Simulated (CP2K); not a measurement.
# GeSiH5 (SMILES [SiH2][GeH3]): UBLYP-D3(BJ)/DZVP-MOLOPT-SR-GTH (core potential)

Aim: the vertical doublet–quartet gap of GeSiH5 at UBLYP-D3(BJ)/DZVP-MOLOPT-SR-GTH (core potential), from 2 runs. 

The calculation is run with CP2K 2026.2.

1 further run of the same task is left out (set aside as unsound or not needed).

**1. Starting point**

GeSiH5 has 7 atoms, charge 0, and is taken as a doublet. SMILES: `[SiH2][GeH3]`. Geometry: relaxed at PBE0-D4/def2-TZVP.

Bond lengths: Si1–Ge2 2.370 Å, Si1–H3 1.489 Å, Si1–H4 1.489 Å, Ge2–H5 1.537 Å, Ge2–H6 1.541 Å, Ge2–H7 1.537 Å. Angles: Si1–Ge2–H5 109.6°, Si1–Ge2–H6 112.0°, Si1–Ge2–H7 109.7°, Ge2–Si1–H3 113.4°, Ge2–Si1–H4 113.3°, H5–Ge2–H6 108.4°, H5–Ge2–H7 108.7°, H6–Ge2–H7 108.4°, H3–Si1–H4 109.6°.

**2. A single-point energy at UBLYP-D3(BJ)/DZVP-MOLOPT-SR-GTH (core potential)**

molecule.xyz reads:

```xyz
7

Si    -0.094700    -1.423600    -0.163400
Ge     0.288700     0.914700    -0.097700
H      0.173200    -2.103400     1.133900
H     -1.456400    -1.784700    -0.645400
H      0.037100     1.517100    -1.489000
H     -0.633800     1.622900     0.913200
H      1.746900     1.189100     0.302700
```

gas.inp reads:

```
&GLOBAL
    PROJECT_NAME gas
    RUN_TYPE ENERGY
    PRINT_LEVEL MEDIUM
&END

&FORCE_EVAL
    METHOD Quickstep
    &DFT
        BASIS_SET_FILE_NAME BASIS_MOLOPT
        POTENTIAL_FILE_NAME GTH_POTENTIALS
        MULTIPLICITY 2
        UKS T
        &QS
            METHOD GPW
            EPS_DEFAULT 1.0E-10
        &END
        &MGRID
            CUTOFF 400
            REL_CUTOFF 50
            NGRIDS 4
        &END
        &POISSON
            PERIODIC NONE
            POISSON_SOLVER MULTIPOLE
        &END
        &SCF
            SCF_GUESS ATOMIC
            EPS_SCF 1.0E-06
            MAX_SCF 50
            &OT
                MINIMIZER DIIS
                PRECONDITIONER FULL_ALL
            &END
            &OUTER_SCF
                EPS_SCF 1.0E-06
                MAX_SCF 8
            &END
        &END
        &XC
            &XC_FUNCTIONAL BLYP
            &END
            &VDW_POTENTIAL
                POTENTIAL_TYPE PAIR_POTENTIAL
                &PAIR_POTENTIAL
                    TYPE DFTD3(BJ)
                    PARAMETER_FILE_NAME dftd3.dat
                    REFERENCE_FUNCTIONAL BLYP
                    R_CUTOFF 15
                &END
            &END
        &END
        &PRINT
            &MOMENTS
                PERIODIC F
                REFERENCE COM
                MAX_MOMENT 1
            &END
            &MO_CUBES
                NLUMO 3
                NHOMO -1
                WRITE_CUBE F
            &END
            &HIRSHFELD OFF
            &END
        &END
    &END
    &SUBSYS
        &CELL
            ABC 10.2 10.7 9.6
            PERIODIC NONE
        &END
        &TOPOLOGY
            COORD_FILE_NAME molecule.xyz
            COORD_FILE_FORMAT XYZ
            &CENTER_COORDINATES
            &END
        &END
        &KIND Si
            BASIS_SET DZVP-MOLOPT-SR-GTH-q4
            POTENTIAL GTH-BLYP-q4
        &END
        &KIND Ge
            BASIS_SET DZVP-MOLOPT-SR-GTH-q4
            POTENTIAL GTH-BLYP-q4
        &END
        &KIND H
            BASIS_SET DZVP-MOLOPT-SR-GTH-q1
            POTENTIAL GTH-BLYP-q1
        &END
    &END
&END
```

Launch:

```bash
$ OMP_NUM_THREADS=1 cp2k.psmp gas.inp > gas.out
```

The log of the run:

```text
CP2K| version string:                                       CP2K version 2026.2
[...]
 GLOBAL| Method name                                                        CP2K
[...]
 GLOBAL| Run type                                                         ENERGY
[...]
 DFT| Spin unrestricted (spin-polarized) Kohn-Sham calculation               UKS
 DFT| Multiplicity                                                             2
[...]
 DFT| Charge                                                                   0
[...]
 FUNCTIONAL| BECKE88:
 FUNCTIONAL| LYP:
[...]
 QS| Method:                                                                 GPW
[...]
 QS| Density cutoff [a.u.]:                                                200.0
[...]
 QS| Relative density cutoff [a.u.]:                                        25.0
[...]
                             - Atoms:                                          7
[...]
                             - Spherical basis functions:                     51
[...]
 Number of electrons:                                                          7
[...]
     1 OT DIIS     0.15E+00    1.6     0.08606598        -9.6697976541 -9.67E+00
[...]
    22 OT DIIS     0.15E+00    1.7     0.00000070       -10.6624082107 -3.16E-10
  *** SCF run converged in    22 steps ***
[...]
  Overlap energy of the core charge distribution:               0.00000186232102
  Self energy of the core charge distribution:                -25.66872642319548
  Core Hamiltonian energy:                                      6.62813394278941
  Hartree energy:                                              12.40627548091152
  Exchange-correlation energy:                                 -4.01765493155560
  Dispersion energy:                                           -0.01043814193681
  Total energy:                                               -10.66240821066594
[...]
                     Mulliken Population Analysis
 #  Atom  Element  Kind  Atomic population (alpha,beta) Net charge  Spin moment
       1     Si       1         2.554807     1.626366    -0.181173     0.928441
       2     Ge       2         2.033457     2.025355    -0.058813     0.008102
       3     H        3         0.487335     0.474025     0.038641     0.013310
       4     H        3         0.487362     0.474030     0.038609     0.013332
       5     H        3         0.471864     0.473971     0.054165    -0.002108
       6     H        3         0.493276     0.452359     0.054364     0.040917
       7     H        3         0.471899     0.473894     0.054207    -0.001995
 # Total charge and spin        7.000000     6.000000     0.000000     1.000000
[...]
  Dipole moment [Debye]
    X=  0.1169374E+00 Y=  0.3593381E+00 Z= -0.3828807E-01  Total=      0.3798213
[...]
 HOMO - LUMO gap [eV] :    3.822216
 ENERGY| Total FORCE_EVAL ( QS ) energy [hartree]            -10.662408210665935
[...]
```

Run time: 40 s. Hardware: 1 thread of Arm Neoverse V2, shared host; peak memory 1.1 GiB.

**3. The quartet, same level**

molecule.xyz is that of step 2.

run.inp reads:

```
&GLOBAL
  PROJECT_NAME run
  RUN_TYPE ENERGY
  PRINT_LEVEL MEDIUM
&END GLOBAL

&FORCE_EVAL
  METHOD QUICKSTEP
  &DFT
    BASIS_SET_FILE_NAME BASIS_MOLOPT
    POTENTIAL_FILE_NAME GTH_POTENTIALS
    MULTIPLICITY 4
    SPIN_POLARIZED T
    &QS
      METHOD GPW
      EPS_DEFAULT 1.0E-10
    &END QS
    &MGRID
      CUTOFF 400
      REL_CUTOFF 50
      NGRIDS 4
    &END MGRID
    &POISSON
      PERIODIC NONE
      POISSON_SOLVER MULTIPOLE
    &END POISSON
    &SCF
      SCF_GUESS ATOMIC
      EPS_SCF 1.0E-06
      MAX_SCF 40
      &OT
        MINIMIZER DIIS
        PRECONDITIONER FULL_ALL
      &END OT
      &OUTER_SCF
        EPS_SCF 1.0E-06
        MAX_SCF 6
      &END OUTER_SCF
    &END SCF
    &XC
      &XC_FUNCTIONAL BLYP
      &END XC_FUNCTIONAL
      &VDW_POTENTIAL
        POTENTIAL_TYPE PAIR_POTENTIAL
        &PAIR_POTENTIAL
          TYPE DFTD3(BJ)
          PARAMETER_FILE_NAME dftd3.dat
          REFERENCE_FUNCTIONAL BLYP
          R_CUTOFF 15
        &END PAIR_POTENTIAL
      &END VDW_POTENTIAL
    &END XC
    &PRINT
      &MOMENTS
        PERIODIC F
        REFERENCE COM
        MAX_MOMENT 1
      &END MOMENTS
      &MO_CUBES
        NLUMO 3
        NHOMO -1
        WRITE_CUBE F
      &END MO_CUBES
      &HIRSHFELD OFF
      &END HIRSHFELD
    &END PRINT
  &END DFT
  &SUBSYS
    &CELL
      ABC 10.2 10.7 9.6
      PERIODIC NONE
    &END CELL
    &TOPOLOGY
      COORD_FILE_NAME molecule.xyz
      COORD_FILE_FORMAT XYZ
      &CENTER_COORDINATES
      &END CENTER_COORDINATES
    &END TOPOLOGY
    &KIND Si
      BASIS_SET DZVP-MOLOPT-SR-GTH-q4
      POTENTIAL GTH-BLYP-q4
    &END KIND
    &KIND Ge
      BASIS_SET DZVP-MOLOPT-SR-GTH-q4
      POTENTIAL GTH-BLYP-q4
    &END KIND
    &KIND H
      BASIS_SET DZVP-MOLOPT-SR-GTH-q1
      POTENTIAL GTH-BLYP-q1
    &END KIND
  &END SUBSYS
&END FORCE_EVAL
```

Launch:

```bash
$ OMP_NUM_THREADS=1 cp2k.psmp run.inp > run.out
```

The log of the run:

```text
CP2K| version string:                                       CP2K version 2026.2
[...]
 GLOBAL| Method name                                                        CP2K
[...]
 GLOBAL| Run type                                                         ENERGY
[...]
 DFT| Spin unrestricted (spin-polarized) Kohn-Sham calculation               UKS
 DFT| Multiplicity                                                             4
[...]
 DFT| Charge                                                                   0
[...]
 FUNCTIONAL| BECKE88:
 FUNCTIONAL| LYP:
[...]
 QS| Method:                                                                 GPW
[...]
 QS| Density cutoff [a.u.]:                                                200.0
[...]
 QS| Relative density cutoff [a.u.]:                                        25.0
[...]
                             - Atoms:                                          7
[...]
                             - Spherical basis functions:                     51
[...]
 Number of electrons:                                                          8
[...]
     1 OT DIIS     0.15E+00    1.6     0.07939350        -9.7216436208 -9.72E+00
[...]
     9 OT DIIS     0.15E+00    1.7     0.00000071       -10.4207953727 -5.01E-10
  *** SCF run converged in     9 steps ***
[...]
  Overlap energy of the core charge distribution:               0.00000186232102
  Self energy of the core charge distribution:                -25.66872642319548
  Core Hamiltonian energy:                                      6.86009621246627
  Hartree energy:                                              12.40324007697773
  Exchange-correlation energy:                                 -4.00496895937977
  Dispersion energy:                                           -0.01043814193681
  Total energy:                                               -10.42079537274704
[...]
                     Mulliken Population Analysis
 #  Atom  Element  Kind  Atomic population (alpha,beta) Net charge  Spin moment
       1     Si       1         3.061405     1.191208    -0.252613     1.870196
       2     Ge       2         2.346125     1.680525    -0.026650     0.665600
       3     H        3         0.530149     0.415991     0.053860     0.114159
       4     H        3         0.531692     0.415041     0.053267     0.116651
       5     H        3         0.514116     0.429381     0.056503     0.084735
       6     H        3         0.499063     0.440674     0.060263     0.058389
       7     H        3         0.517450     0.427180     0.055371     0.090270
 # Total charge and spin        8.000000     5.000000    -0.000000     3.000000
[...]
  Dipole moment [Debye]
    X=  0.2965705E+00 Y=  0.1142065E+01 Z= -0.6598565E-01  Total=      1.1817868
[...]
 WARNING : did not converge in ot_eigensolver
 number of iterations          299  exceeded maximum
 current gradient / target gradient   5.0865427085452299E-005  /    1.0000000000000001E-005
[...]
 HOMO - LUMO gap [eV] :    1.290526
 ENERGY| Total FORCE_EVAL ( QS ) energy [hartree]            -10.420795372747042
[...]
```

Wall time 86 s (1 thread of Arm Neoverse V2, shared host); peak memory 1.1 GiB.

**4. What came out**

Level: UBLYP-D3(BJ)/DZVP-MOLOPT-SR-GTH (core potential).

```
                                        quantity          value
                           doublet: total energy   -10.66241 Eh
                          doublet: dipole moment         0.38 D
     doublet: HOMO energy (highest over α and β)       -4.77 eV
      doublet: LUMO energy (lowest over α and β)       -3.11 eV
                      doublet: dispersion energy  -27.41 kJ/mol
                                   doublet: ⟨S²⟩          0.753
                           quartet: total energy   -10.42080 Eh
                          quartet: dipole moment         1.18 D
     quartet: HOMO energy (highest over α and β)       -0.70 eV
                      quartet: dispersion energy  -27.41 kJ/mol
                                   quartet: ⟨S²⟩          3.754
vertical energy of the quartet above the doublet       6.575 eV
```

In words: At this shape the quartet lies 6.57 eV (152 kcal/mol) above the doublet.
